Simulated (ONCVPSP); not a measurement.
**Gallium: generating and testing an ONCV potential**

Do these settings give a usable potential? It is generated, then checked for transferability, scattering, ghosts and hardness.

The numbers are computed with ONCVPSP 4.0.1.1 (patched build) (PBEsol, scalar-relativistic, spin-unpolarised reference atom).

## (1) The atom and the settings

Typed settings, in words:

```
element                 : gallium (Ga, Z = 31)
type                    : optimised norm-conserving Vanderbilt (ONCV)
frozen core             : [Ne]
valence charge          : 21
reference configuration : 3s2 3p6 3d10 4s2 4p1
partial waves           : 3s+4s: rc 1.05 bohr, ncon 4, nbas 8, qcut 9.7 1/bohr, 3 projectors, debl 3.8 Ha; 3p+4p: rc 1.00 bohr, ncon 4, nbas 8, qcut 11 1/bohr, 2 projectors; 3d: rc 0.70 bohr, ncon 5, nbas 8, qcut 11.9 1/bohr, 2 projectors, debl 0.8 Ha
local potential         : polynomial inside 0.50 bohr (lpopt 1, dvloc0 4 Ha)
core correction         : Teter function, fcfact 4.75, rcfact 1.6
```

An earlier all-electron run gives the scale for the radii.

All-electron outer shells of the reference configuration (PBEsol, scalar-relativistic, ld1.x):

```json
{"shell": "2s", "level (eV)": "-1261.21", "outermost node (bohr)": "0.07", "outermost maximum (bohr)": "0.18"}
{"shell": "2p", "level (eV)": "-1098.23", "outermost node (bohr)": "–", "outermost maximum (bohr)": "0.15"}
{"shell": "3s", "level (eV)": "-147.78", "outermost node (bohr)": "0.27", "outermost maximum (bohr)": "0.56"}
{"shell": "3p", "level (eV)": "-98.68", "outermost node (bohr)": "0.24", "outermost maximum (bohr)": "0.56"}
{"shell": "3d", "level (eV)": "-19.16", "outermost node (bohr)": "–", "outermost maximum (bohr)": "0.53"}
{"shell": "4s", "level (eV)": "-8.96", "outermost node (bohr)": "0.81", "outermost maximum (bohr)": "1.90"}
{"shell": "4p", "level (eV)": "-2.57", "outermost node (bohr)": "0.87", "outermost maximum (bohr)": "2.53"}
```

## (2) Generation

Input file Ga.dat:

```
# ATOM AND REFERENCE CONFIGURATION
# atsym  z   nc   nv     iexc    psfile
  Ga 31.00    3    5  -116133      upf
#
#   n    l    f
    1    0    2.00
    2    0    2.00
    2    1    6.00
    3    0    2.00
    3    1    6.00
    3    2   10.00
    4    0    2.00
    4    1    1.00
#
# PSEUDOPOTENTIAL AND OPTIMIZATION
# lmax
    2
#
#   l,   rc,      ep,       ncon, nbas, qcut
    0    1.05    0.00    4    8    9.70
    1    1.00    0.00    4    8   11.00
    2    0.70    0.00    5    8   11.90
#
# LOCAL POTENTIAL
# lloc, lpopt,  rc(5),   dvloc0
    4    1    0.50    4.00
#
# VANDERBILT-KLEINMAN-BYLANDER PROJECTORs
# l, nproj, debl
    0    3    3.80
    1    2    2.10
    2    2    0.80
#
# MODEL CORE CHARGE
# icmod, fcfact, rcfact
    3    4.75    1.60
#
# LOG DERIVATIVE ANALYSIS
# epsh1, epsh2, depsh
   -7.00    5.00    0.04
#
# OUTPUT GRID
# rlmax, drl
    6.00    0.01
#
# TEST CONFIGURATIONS
# ncnf
    4
# nvcnf
#   n    l    f
    5
    3    0    2.00
    3    1    6.00
    3    2   10.00
    4    0    2.00
    4    1    0.00
#
    5
    3    0    2.00
    3    1    6.00
    3    2   10.00
    4    0    1.00
    4    1    0.00
#
    5
    3    0    2.00
    3    1    6.00
    3    2   10.00
    4    0    0.00
    4    1    0.00
#
    5
    3    0    2.00
    3    1    6.00
    3    2    9.00
    4    0    2.00
    4    1    2.00
#
```

Launch:

```sh
$ oncvpsp.x < Ga.dat > Ga.out
```

The output, Ga.out (without the consistency checks and plot data):

```text
ONCVPSP  (Optimized Norm-Conservinng Vanderbilt PSeudopotential)
scalar-relativistic version 4.0.1.1, modified

#   n    l    f        energy (Ha)
    1    0    2.00    -3.7561965E+02
    2    0    2.00    -4.6348649E+01
    2    1    6.00    -4.0359209E+01
    3    0    2.00    -5.4307204E+00
    3    1    6.00    -3.6264969E+00
    3    2   10.00    -7.0419174E-01
    4    0    2.00    -3.2937413E-01
    4    1    1.00    -9.4479440E-02

Reference configufation results
  iterations    32
  all-electron total energy (Ha)   -1.94245904D+03

Begin loop to  construct optimized pseudo wave functions
and semi-local pseudopoentials for all angular momenta

   Wellstate for l =  0  n =  6
     eigenvalue =   3.4706
     asymptotic potential =   3.9706
     half-point radius =  2.9489

Calculating optimized projector #   1

 for l=   0

    Fraction of norm inside rc  0.932675
    Optimizing pswf for qcut=   9.68 a_B^-1,  ecut=  46.88 Ha
    Residual kinetic energy error=  1.40D-04 Ha

    Energy error per electron        Cutoff
         Ha          eV             Ha
         0.01000     0.27211       25.60
         0.00100     0.02721       38.51
         0.00010     0.00272       56.96
         0.00001     0.00027      159.16

Calculating optimized projector #   2

 for l=   0

    Fraction of norm inside rc  0.039771
    Optimizing pswf for qcut=   9.68 a_B^-1,  ecut=  46.88 Ha
    Residual kinetic energy error=  8.18D-05 Ha

    Energy error per electron        Cutoff
         Ha          eV             Ha
         0.01000     0.27211       12.02
         0.00100     0.02721       34.43
         0.00010     0.00272       46.19
         0.00001     0.00027      118.27

Calculating optimized projector #   3

 for l=   0

    Fraction of norm inside rc  0.040127
    Optimizing pswf for qcut=   9.68 a_B^-1,  ecut=  46.88 Ha
    Residual kinetic energy error=  2.27D-04 Ha

    Energy error per electron        Cutoff
         Ha          eV             Ha
         0.01000     0.27211       14.60
         0.00100     0.02721       39.57
         0.00010     0.00272       51.38
         0.00001     0.00027      115.60

Calculating optimized projector #   1

 for l=   1

    Fraction of norm inside rc  0.877231
    Optimizing pswf for qcut=  10.99 a_B^-1,  ecut=  60.44 Ha
    Residual kinetic energy error=  7.65D-05 Ha

    Energy error per electron        Cutoff
         Ha          eV             Ha
         0.01000     0.27211       41.71
         0.00100     0.02721       51.15
         0.00010     0.00272       59.44
         0.00001     0.00027      166.75

Calculating optimized projector #   2

 for l=   1

    Fraction of norm inside rc  0.015843
    Optimizing pswf for qcut=  10.99 a_B^-1,  ecut=  60.44 Ha
    Residual kinetic energy error=  4.59D-06 Ha

    Energy error per electron        Cutoff
         Ha          eV             Ha
         0.01000     0.27211       26.48
         0.00100     0.02721       39.07
         0.00010     0.00272       49.48
         0.00001     0.00027       57.78

   Wellstate for l =  2  n =  4
     eigenvalue =   0.0958
     asymptotic potential =   0.5958
     half-point radius = 15.3366

Calculating optimized projector #   1

 for l=   2

    Fraction of norm inside rc  0.496020
    Optimizing pswf for qcut=  11.90 a_B^-1,  ecut=  70.80 Ha
    Residual kinetic energy error=  4.63D-01 Ha

    Energy error per electron        Cutoff
         Ha          eV             Ha
         0.01000     0.27211      393.06
         0.00100     0.02721      461.22
         0.00010     0.00272      506.18
         0.00001     0.00027      631.46

Calculating optimized projector #   2

 for l=   2

    Fraction of norm inside rc  0.003565
    Optimizing pswf for qcut=  11.90 a_B^-1,  ecut=  70.80 Ha
    Residual kinetic energy error=  3.13D-03 Ha

    Energy error per electron        Cutoff
         Ha          eV             Ha
         0.01000     0.27211       50.71
         0.00100     0.02721       99.67
         0.00010     0.00272      512.53
         0.00001     0.00027      602.84

Construct Vanderbilt / Kleinmman-Bylander projectors

B matrix Hermiticity error, ll=   0
   1   2    7.6825E-04
   1   3    1.2133E-03
   2   3   -1.6214E-04

  Orthonormal projector coefficients  3.9931E+01  1.3419E+01  2.8801E+00

B matrix Hermiticity error, ll=   1
   1   2    3.2907E-04

  Orthonormal projector coefficients  1.5900E+01  2.5529E+00

B matrix Hermiticity error, ll=   2
   1   2    2.8293E-05

  Orthonormal projector coefficients -3.5569E+02 -2.0883E+01

Model core correction analysis
  based on d2Exc/dn_idn_j

d2excae - all-electron derivatives

   -4.425383D-02   -4.147870D-02   -3.241820D-02   -2.260987D-03
   -8.957859D-04
   -4.147883D-02   -4.022427D-02   -3.200092D-02   -2.684388D-03
   -1.029348D-03
   -3.241849D-02   -3.200109D-02   -3.043060D-02   -6.147932D-03
   -2.484510D-03
   -2.260935D-03   -2.684272D-03   -6.147153D-03   -3.283828D-02
   -2.472083D-02
   -8.957929D-04   -1.029343D-03   -2.484224D-03   -2.471605D-02
   -2.958694D-02

d2excps - pseudofunction derivatives with no core correction

   -5.197751D-02   -4.293565D-02   -3.596015D-02   -2.990998D-03
   -1.012514D-03
   -4.293650D-02   -4.165607D-02   -3.577298D-02   -2.765726D-03
   -1.077264D-03
   -3.596066D-02   -3.577309D-02   -3.334538D-02   -6.317977D-03
   -2.594544D-03
   -2.991261D-03   -2.765608D-03   -6.317202D-03   -3.289514D-02
   -2.472601D-02
   -1.012552D-03   -1.077259D-03   -2.594261D-03   -2.472123D-02
   -2.958836D-02

rms 2nd derivative error    2.273272E-03

rmatch, rhocmatch    0.3121  124.5566

Teter function model core charge with specified parameters

d2excps - pseudofunction derivatives with core correction

   -3.837981D-02   -3.751069D-02   -3.179703D-02   -1.990949D-03
   -8.178553D-04
   -3.751063D-02   -3.814967D-02   -3.255123D-02   -2.384570D-03
   -9.538456D-04
   -3.179711D-02   -3.255136D-02   -3.012031D-02   -6.038180D-03
   -2.484809D-03
   -1.990876D-03   -2.384443D-03   -6.037399D-03   -3.282169D-02
   -2.471247D-02
   -8.178539D-04   -9.538380D-04   -2.484523D-03   -2.470769D-02
   -2.958409D-02

rms 2nd derivative error    1.698794E-03

Pseudoatom total energy -259.782351

Diagnostic tests using Vanderbilt-Kleinman-Bylander pseudopotentials
  1 or more projectors used as specified by nproj input data

   l    rcore       rmatch      e in        delta e   norm test  slope test

   0   1.0511546   1.0830699  -5.4307204   0.0000085   1.0002883   1.0002751
   0   1.0511546   1.0830699  -0.3293741   0.0000139   1.0000766   1.0000633
   0   1.0511546   1.0830699   3.4706259   0.0002263   1.0004879   1.0004879

   1   1.0020346   1.0324586  -3.6264969   0.0000076   1.0002360   1.0002635
   1   1.0020346   1.0324586  -0.0944794   0.0000096   1.0001465   1.0001132

   2   0.7040474   0.7254238  -0.7041917   0.0000316   1.0001946   1.0001692
   2   0.7040474   0.7254238   0.0958083  -0.0000103   1.0005071   1.0005071

 Testing for bound ghosts
   n   l    E NL Schr. Eq   E Basis Diag.   E Cutoff

   1   0       -5.430712       -5.430708    317.01
   2   0       -0.329360       -0.100002    317.01

   2   1       -3.626489       -3.626415    302.28
   3   1       -0.094470        0.415724    302.28

   3   2       -0.704160       -0.643991    693.63

 Testing for highly-localized positive-energy ghosts
       l    <radius>/rc     E Basis Diag.   E Cutoff

       0        0.992114       35.513288    317.01  WARNING - GHOST(+)

       2        0.759374        3.166783    693.63  WARNING - GHOST(+)

       2        0.960383      107.774873    693.63  WARNING - GHOST(+)

       2        0.956212      245.302693    693.63  WARNING - GHOST(+)

Test configuration 0

   n   l     f        eae           eps        diff
   1   0  2.0000 -375.61965393
   2   0  2.0000  -46.34864928
   2   1  6.0000  -40.35920948
   3   0  2.0000   -5.43072042   -5.43071192    8.50D-06
   3   1  6.0000   -3.62649692   -3.62648930    7.62D-06
   3   2 10.0000   -0.70419174   -0.70416011    3.16D-05
   4   0  2.0000   -0.32937413   -0.32936018    1.39D-05
   4   1  1.0000   -0.09447944   -0.09446984    9.60D-06

    Total energies and differences
      AE_ref= -1.94245904D+03  AE_tst= -1.94245904D+03  dif=  0.00D+00
      PS_ref= -2.59782351D+02  PS_tst= -2.59782351D+02  dif= -6.25D-13
      PSP excitation error=  6.25D-13

Test configuration 1

   n   l     f        eae           eps        diff
   1   0  2.0000 -375.92733777
   2   0  2.0000  -46.65355864
   2   1  6.0000  -40.66447422
   3   0  2.0000   -5.73608184   -5.73587201    2.10D-04
   3   1  6.0000   -3.93199529   -3.93188033    1.15D-04
   3   2 10.0000   -1.00907077   -1.00903793    3.28D-05
   4   0  2.0000   -0.60131681   -0.60128611    3.07D-05

    Total energies and differences
      AE_ref= -1.94245904D+03  AE_tst= -1.94225032D+03  dif=  2.09D-01
      PS_ref= -2.59782351D+02  PS_tst= -2.59573612D+02  dif=  2.09D-01
      PSP excitation error= -1.13D-05

Test configuration 2

   n   l     f        eae           eps        diff
   1   0  2.0000 -376.37605627
   2   0  2.0000  -47.09223196
   2   1  6.0000  -41.10399110
   3   0  2.0000   -6.17882276   -6.17861773    2.05D-04
   3   1  6.0000   -4.37474556   -4.37448963    2.56D-04
   3   2 10.0000   -1.44746884   -1.44760415   -1.35D-04
   4   0  1.0000   -0.95668758   -0.95663068    5.69D-05

    Total energies and differences
      AE_ref= -1.94245904D+03  AE_tst= -1.94147356D+03  dif=  9.85D-01
      PS_ref= -2.59782351D+02  PS_tst= -2.58796818D+02  dif=  9.86D-01
      PSP excitation error= -5.11D-05

Test configuration 3

psatom: WARNING lschvkbb convergence error n,l,iter=   3   1   4
ea(ii),et,emin,emax -1.028537E-01 -1.131391E-01 -1.131391E-01 -1.131391E-01
run_config: WARNING for fully non-local PS atom, stg. 1
 WARNING no output for configuration 4

Test configuration 4

   n   l     f        eae           eps        diff
   1   0  2.0000 -376.00189448
   2   0  2.0000  -46.76644999
   2   1  6.0000  -40.77367014
   3   0  2.0000   -5.79189883   -5.79545956   -3.56D-03
   3   1  6.0000   -3.97985684   -3.98083745   -9.81D-04
   3   2  9.0000   -1.03138358   -1.03070798    6.76D-04
   4   0  2.0000   -0.41755712   -0.41768079   -1.24D-04
   4   1  2.0000   -0.14290793   -0.14289262    1.53D-05

    Total energies and differences
      AE_ref= -1.94245904D+03  AE_tst= -1.94171226D+03  dif=  7.47D-01
      PS_ref= -2.59782351D+02  PS_tst= -2.59035733D+02  dif=  7.47D-01
      PSP excitation error=  1.71D-04
```

Wall time 7.8 s (1 thread of Neoverse-N1, shared host).

Partial waves on a coarse radial grid (AE all-electron, PS pseudo):

| r (bohr) | 3p AE | 3p PS |
| --- | --- | --- |
| 0.053 | -0.4128 | 0.0315 |
| 0.105 | -0.6880 | 0.1196 |
| 0.158 | -0.5750 | 0.2584 |
| 0.210 | -0.2341 | 0.4284 |
| 0.262 | 0.1755 | 0.6148 |
| 0.315 | 0.5628 | 0.8037 |
| 0.368 | 0.8726 | 0.9745 |
| 0.420 | 1.0898 | 1.1124 |
| 0.473 | 1.2277 | 1.2142 |
| 0.525 | 1.2941 | 1.2727 |
| 0.578 | 1.3082 | 1.2918 |
| 0.630 | 1.2825 | 1.2744 |
| 0.683 | 1.2291 | 1.2272 |
| 0.735 | 1.1594 | 1.1603 |
| 0.788 | 1.0782 | 1.0795 |
| 0.840 | 0.9940 | 0.9946 |
| 0.893 | 0.9074 | 0.9074 |
| 0.945 | 0.8244 | 0.8242 |
| 0.998 | 0.7434 | 0.7432 |
| 1.050 | 0.6687 | 0.6685 |
| 1.102 | 0.5992 | 0.5991 |
| 1.155 | 0.5341 | 0.5340 |
| 1.208 | 0.4747 | 0.4746 |
| 1.260 | 0.4219 | 0.4218 |
| 1.313 | 0.3733 | 0.3732 |
| 1.365 | 0.3306 | 0.3305 |

Densities times 4π (e/bohr³); a dash where the program caps the true core:

| r (bohr) | pseudo valence | true core | model core |
| --- | --- | --- | --- |
| 0.053 | 26.69 | – | 570.8 |
| 0.158 | 50.12 | – | 429.8 |
| 0.262 | 94.45 | 309 | 241.7 |
| 0.368 | 137.9 | 43.56 | 95.6 |
| 0.473 | 115.6 | 5.618 | 25.04 |
| 0.578 | 75.84 | 0.6968 | 3.561 |
| 0.683 | 48.72 | 0.08617 | 0.1402 |
| 0.788 | 29.7 | 0.01063 | 0.007412 |
| 0.893 | 17.66 | 0.001313 | 0.006578 |
| 0.998 | 10.55 | 0.0001648 | 5.485e-06 |
| 1.102 | 6.485 | 2.139e-05 | 0.0005545 |
| 1.208 | 4.095 | 2.713e-06 | 5.21e-05 |
| 1.313 | 2.714 | 3.909e-07 | 4.586e-05 |

## (3) Transferability, from the output's test configurations

1 test gave no usable energy difference (3s2 3p6 3d10 4s0 4p0).

Excitation and ionisation energies from 3s2 3p6 3d10 4s2 4p1, with the error of the potential.

```tsv
valence configuration	charge	ΔE all-electron (eV)	error AE − PS (meV)
3s2 3p6 3d10 4s2 4p0	+1	5.680	-0.3
3s2 3p6 3d10 4s1 4p0	+2	26.816	-1.4
3s2 3p6 3d9 4s2 4p2	0	20.321	+4.7
```

## (4) Logarithmic derivatives

Taken from the files of the generation run. The phase is arctan(r·R′/R) of the radial function R, unwrapped, with energies in Ha. A pole is an energy at which the radial function vanishes at the test radius. The pseudo phase is shifted by a multiple of π to meet the all-electron one at the reference energy. Levels narrower than the energy grid can be missing from the poles. The last column is the largest difference on the grid between −0.5 and +0.5 Ha.

| channel | radius (bohr) | reference (Ha) | poles AE | poles PS | window around the reference with phases within 0.05 rad (Ha) | largest difference near zero (rad) |
| --- | --- | --- | --- | --- | --- | --- |
| s | 1.06 | -0.33 | -4.32 | -4.32 | the whole range | 0.000 |
| p | 1.01 | -0.09 | -1.99 | -1.99 | the whole range | 0.000 |
| d | 0.71 | -0.70 | none | 2.84 | below 2.8 | 0.000 |

Phases (rad) along the scan:

| E (Ha) | s AE | s PS | d AE | d PS |
| --- | --- | --- | --- | --- |
| -6.96 | 0.247 | 0.247 | 0.787 | 0.783 |
| -6.32 | -0.637 | -0.637 | 0.697 | 0.693 |
| -5.68 | -1.193 | -1.192 | 0.583 | 0.579 |
| -5.04 | -1.432 | -1.432 | 0.437 | 0.433 |
| -4.40 | -1.559 | -1.559 | 0.254 | 0.251 |
| -3.76 | -1.641 | -1.641 | 0.032 | 0.030 |
| -3.12 | -1.704 | -1.704 | -0.216 | -0.217 |
| -2.48 | -1.758 | -1.758 | -0.463 | -0.464 |
| -1.84 | -1.810 | -1.810 | -0.684 | -0.685 |
| -1.20 | -1.863 | -1.863 | -0.868 | -0.868 |
| -0.56 | -1.923 | -1.923 | -1.013 | -1.013 |
| 0.08 | -1.994 | -1.994 | -1.129 | -1.129 |
| 0.72 | -2.085 | -2.085 | -1.220 | -1.220 |
| 1.36 | -2.208 | -2.208 | -1.295 | -1.295 |
| 2.00 | -2.383 | -2.383 | -1.357 | -1.358 |
| 2.64 | -2.639 | -2.639 | -1.409 | -1.421 |
| 3.28 | -2.996 | -2.995 | -1.453 | -4.581 |
| 3.92 | -3.401 | -3.401 | -1.493 | -4.625 |
| 4.56 | -3.749 | -3.749 | -1.528 | -4.660 |

## (5) Plane-wave cutoff and ghosts

From the same output: the cutoffs (Ha) at which the residual kinetic energy of the hardest occupied pseudo-wave falls to 1 and 0.1 mHa per electron are 461 Ha and 506 Ha.

The program's own ghost test: no bound ghost flagged; GHOST(+) flagged for s at 966.4 eV, d at 86.2 eV, d at 2932.7 eV, d at 6675.0 eV.

Cutoff (Ha) at which the first wave of each channel reaches a given error (Ha per electron):

| error | s | p | d |
| --- | --- | --- | --- |
| 1.0e-02 | 25.6 | 41.7 | 393.1 |
| 3.2e-03 | 33.2 | 46.7 | 432.0 |
| 1.0e-03 | 38.5 | 51.1 | 461.2 |
| 3.2e-04 | 43.0 | 55.3 | 484.1 |
| 1.0e-04 | 57.0 | 59.4 | 506.2 |
| 3.2e-05 | 137.4 | 81.1 | 540.3 |
| 1.0e-05 | 159.2 | 166.7 | 631.5 |

## (6) Summary of results

| quantity | value |
| --- | --- |
| cutoffs for 1 and 0.1 mHa per electron, occupied waves | 461 Ha and 506 Ha |
| bound ghosts | none found |
| GHOST(+) flags | s at 966 eV, d at 86 eV, d at 2933 eV, d at 6675 eV |
| largest test error (AE − PS) | +4.7 meV, for 3s2 3p6 3d9 4s2 4p2 (1 test unsolved) |
| largest phase difference near zero energy, channels read | 0.000 rad |
| rms error of d²Exc/dn², without and with the model core | 2.27 and 1.70 mHa |

**Reading.** The worst unpolarised test, 3s2 3p6 3d9 4s2 4p2, is off by 4.7 meV on 20.3 eV; by total energies transferability rates as very good where solved. Of the tests 1 gave no usable energy difference, which is a warning in itself. It counts as very hard, with 461 Ha needed at the looser tolerance. At the looser tolerance the 3d wave is the slowest; 3p needs 51 Ha. It is free of bound ghosts as far as tested. Near zero energy the phases of the channels with partial waves agree within 0.001 rad. The program also flags highly localised states, GHOST(+) (s, d). These are tests on the free atom; a crystal test is still owed.
